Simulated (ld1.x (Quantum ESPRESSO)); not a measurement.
# Ruthenium: generating and testing a TM potential

Task: generate the file, and judge it by its errors in other configurations, its logarithmic derivatives, its ghosts and its cutoff.

Program: ld1.x (Quantum ESPRESSO) 7.5. Reference atom: PBE, fully relativistic, spherical and spin-unpolarised. All values are calculated.

**1. Starting point**

Typed settings, in words:

```
element                        : ruthenium (Ru, Z = 44)
type                           : norm-conserving Troullier–Martins (Kleinman–Bylander form)
frozen core                    : [Ar] 3d10
valence charge                 : 16
reference configuration        : 4s2 4p6 4d7 5s1 5p0
partial waves                  : 4p (bound): rc 1.80 bohr; 4d (bound): rc 1.60 bohr; 4s (bound): rc 1.35 bohr
occupied shells without a wave : 5s
local potential                : the s channel
core correction                : not asked for
```

**2. Generation**

Input file Ru.in:

```
 &input
   title='Ru', zed=44., rel=2, dft='PBE', iswitch=3,
   config='[Kr] 4d7 5s1 5p0', rel_dist='average',
   nld=5, rlderiv=1.95, eminld=-8.0, emaxld=5.0, deld=0.04
 /
 &inputp
   pseudotype=2, tm=.true., lloc=0,
   nlcc=.false.,
   file_pseudopw='Ru.UPF', file_wfcaegen='ae.wfc', file_wfcncgen='nc.wfc', file_beta='beta', file_chi='chi'
 /
3
4P  2  1   6.00   0.00  1.80  1.80  0.0
4D  3  2   7.00   0.00  1.60  1.60  0.0
4S  1  0   2.00   0.00  1.35  1.35  0.0
 &test
   configts(1)='4s2 4p6 4d7 5s1 5p0'
 /
```

Started as:

```sh
$ ld1.x < Ru.in > Ru.out
```

What the program wrote to Ru.out (without the banner and most projector matrices):

```text
     Program LD1 v.7.5
     --------------------------- All-electron run ----------------------------

     Ru
     dirac relativistic calculation

     atomic number is 44.00
     dft =PBE   lsd =0 sic =0 latt =0  beta=0.20 tr2=1.0E-14
     Exchange-correlation= PBE
                           (   1   4   3   4   0   0   0)
     mesh =1233 r(mesh) = 101.06970 a.u. xmin = -7.00 dx = 0.01250
     1 Ry =  13.60569312 eV, c = 137.03599908

     n l j   nl                  e(Ry)          e(Ha)          e(eV)
     Spin orbit split results
     1 0 0.5 1S 1( 2.00)     -1611.5423      -805.7711    -21926.1494
     2 0 0.5 2S 1( 2.00)      -231.6535      -115.8268     -3151.8065
     2 1 0.5 2P 1( 2.00)      -214.0448      -107.0224     -2912.2275
     2 1 1.5 2P 1( 4.00)      -204.4220      -102.2110     -2781.3025
     3 0 0.5 3S 1( 2.00)       -40.7966       -20.3983      -555.0661
     3 1 0.5 3P 1( 2.00)       -33.9664       -16.9832      -462.1366
     3 1 1.5 3P 1( 4.00)       -32.3337       -16.1669      -439.9230
     4 0 0.5 4S 1( 2.00)        -5.6101        -2.8051       -76.3299
     4 1 0.5 4P 1( 2.00)        -3.5804        -1.7902       -48.7133
     4 1 1.5 4P 1( 4.00)        -3.3320        -1.6660       -45.3346
     3 2 1.5 3D 1( 4.00)       -20.2481       -10.1241      -275.4900
     3 2 2.5 3D 1( 6.00)       -19.9301        -9.9650      -271.1624
     4 2 1.5 4D 1( 2.80)        -0.3967        -0.1984        -5.3979
     4 2 2.5 4D 1( 4.20)        -0.3731        -0.1865        -5.0762
     5 0 0.5 5S 1( 1.00)        -0.3116        -0.1558        -4.2397
     5 1 0.5 5P 1( 0.00)        -0.0723        -0.0361        -0.9835
     5 1 1.5 5P 1( 0.00)        -0.0648        -0.0324        -0.8817
     Averaged results
     1 0     1S 1( 2.00)     -1611.5423      -805.7711    -21926.1494
     2 0     2S 1( 2.00)      -231.6535      -115.8268     -3151.8065
     2 1     2P 1( 6.00)      -207.6296      -103.8148     -2824.9442
     3 0     3S 1( 2.00)       -40.7966       -20.3983      -555.0661
     3 1     3P 1( 6.00)       -32.8780       -16.4390      -447.3275
     4 0     4S 1( 2.00)        -5.6101        -2.8051       -76.3299
     4 1     4P 1( 6.00)        -3.4148        -1.7074       -46.4608
     3 2     3D 1(10.00)       -20.0573       -10.0286      -272.8934
     4 2     4D 1( 7.00)        -0.3826        -0.1913        -5.2049
     5 0     5S 1( 1.00)        -0.3116        -0.1558        -4.2397
     5 1     5P 1( 0.00)        -0.0673        -0.0336        -0.9156

     final scf error:  5.0E-15 reached in  26 iterations

     Etot =   -9063.085871 Ry,   -4531.542936 Ha, -123309.565114 eV

     Ekin =    9431.349920 Ry,    4715.674960 Ha,  128320.052744 eV
     Encl =  -21925.106992 Ry,  -10962.553496 Ha, -298306.277426 eV
     Eh   =    3697.973749 Ry,    1848.986875 Ha,   50313.496006 eV
     Exc  =    -267.302548 Ry,    -133.651274 Ha,   -3636.836438 eV

     normalization and overlap integrals

     s(1S/1S) =  1.000000  <r> =   0.0334  <r2> =    0.0015  r(max) =   0.0216
     s(2S/2S) =  1.000000  <r> =   0.1453  <r2> =    0.0250  r(max) =   0.1229
     s(2P/2P) =  1.000000  <r> =   0.1236  <r2> =    0.0188  r(max) =   0.0957
     s(2P/2P) =  1.000000  <r> =   0.1284  <r2> =    0.0201  r(max) =   0.0993
     s(3S/3S) =  1.000000  <r> =   0.4024  <r2> =    0.1855  r(max) =   0.3600
     s(3P/3P) =  1.000000  <r> =   0.3956  <r2> =    0.1822  r(max) =   0.3467
     s(3P/3P) =  1.000000  <r> =   0.4063  <r2> =    0.1920  r(max) =   0.3600
     s(4S/4S) =  1.000000  <r> =   1.0190  <r2> =    1.1775  r(max) =   0.9193
     s(4P/4P) =  1.000000  <r> =   1.1075  <r2> =    1.4077  r(max) =   0.9664
     s(4P/4P) =  1.000000  <r> =   1.1387  <r2> =    1.4888  r(max) =   0.9909
     s(3D/3D) =  1.000000  <r> =   0.3821  <r2> =    0.1749  r(max) =   0.2984
     s(3D/3D) =  1.000000  <r> =   0.3856  <r2> =    0.1780  r(max) =   0.3022
     s(4D/4D) =  1.000000  <r> =   1.6853  <r2> =    3.5641  r(max) =   1.2102
     s(4D/4D) =  1.000000  <r> =   1.7140  <r2> =    3.6972  r(max) =   1.2255
     s(5S/5S) =  1.000000  <r> =   3.3897  <r2> =   13.3312  r(max) =   2.7273
     s(5P/5P) =  1.000000  <r> =   5.1717  <r2> =   32.1536  r(max) =   3.8221
     s(5P/5P) =  1.000000  <r> =   5.3850  <r2> =   34.8652  r(max) =   4.0181

     ------------------------ End of All-electron run ------------------------

     --------------------- Generating NC pseudopotential ---------------------

      Generating local pot.: lloc=0, matching radius rcloc =   1.3500

     Fully relativistic calculation: |psi|^2

     Wfc 4P LC norm =  0.99970511 SC norm =  0.00029458 missing  0.00000030

     Wfc 4P LC norm =  0.99971873 SC norm =  0.00027999 missing  0.00000128

     Wfc 4D LC norm =  0.99985506 SC norm =  0.00014488 missing  0.00000006

     Wfc 4D LC norm =  0.99985889 SC norm =  0.00013340 missing  0.00000771

      Wfc   4P  rcut= 1.805  Using Troullier-Martins method

      Wfc   4P  rcut= 1.805  Using Troullier-Martins method

      Wfc   4D  rcut= 1.593  Using Troullier-Martins method

      Wfc   4D  rcut= 1.593  Using Troullier-Martins method

     ------------------- End of pseudopotential generation -------------------

     [... the all-electron block is printed once more ...]


     Computing logarithmic derivative in   1.95831
     Computing logarithmic derivative in   1.95831
     Computing the partial wave expansion
       no projector for channel:   0
     R is outside the sphere for l=    1 j= 0.50
     R is outside the sphere for l=    1 j= 1.50
     R is outside the sphere for l=    2 j= 1.50
     R is outside the sphere for l=    2 j= 2.50

     ---------------------- Testing the pseudopotential ----------------------

     Ru
     dirac relativistic calculation

     atomic number is 44.00   valence charge is 16.00
     dft =PBE   lsd =0 sic =0 latt =0  beta=0.20 tr2=1.0E-14
     mesh =1233 r(mesh) = 101.06970 xmin = -7.00 dx = 0.01250

     n l  j  nl             e AE (Ry)       e PS (Ry)    De AE-PS (Ry)
     1 0 0.5 4S   1( 2.00)       -5.61015       -5.61017        0.00002
     2 1 0.5 4P   1( 2.00)       -3.58036       -3.58036       -0.00000
     2 1 1.5 4P   1( 4.00)       -3.33203       -3.33203        0.00000
     3 2 1.5 4D   1( 2.80)       -0.39674       -0.39672       -0.00002
     3 2 2.5 4D   1( 4.20)       -0.37309       -0.37311        0.00001
     2 0 0.5 5S   1( 1.00)       -0.31161       -0.33417        0.02256  !
     3 1 0.5 5P   1( 0.00)       -0.07229       -0.07748        0.00520  !
     3 1 1.5 5P   1( 0.00)       -0.06480       -0.07172        0.00692  !

     eps = 6.5E-15  iter = 21

     Etot =   -9063.085871 Ry,   -4531.542936 Ha, -123309.565114 eV
     Etotps =  -190.107949 Ry,     -95.053975 Ha,   -2586.550420 eV

     Ekin =      65.459606 Ry,      32.729803 Ha,     890.623311 eV
     Encl =    -391.221421 Ry,    -195.610710 Ha,   -5322.838596 eV
     Ehrt =     161.360719 Ry,      80.680359 Ha,    2195.424418 eV
     Ecxc =     -19.819218 Ry,      -9.909609 Ha,    -269.654202 eV
     Epseu=      -5.887635 Ry,      -2.943817 Ha,     -80.105351 eV

     ---------------------- End of pseudopotential test ----------------------
```

Wall time 2.6 s (1 thread, shared host). (Generation and the later configuration tests together.)

[end of part 1 of 2]
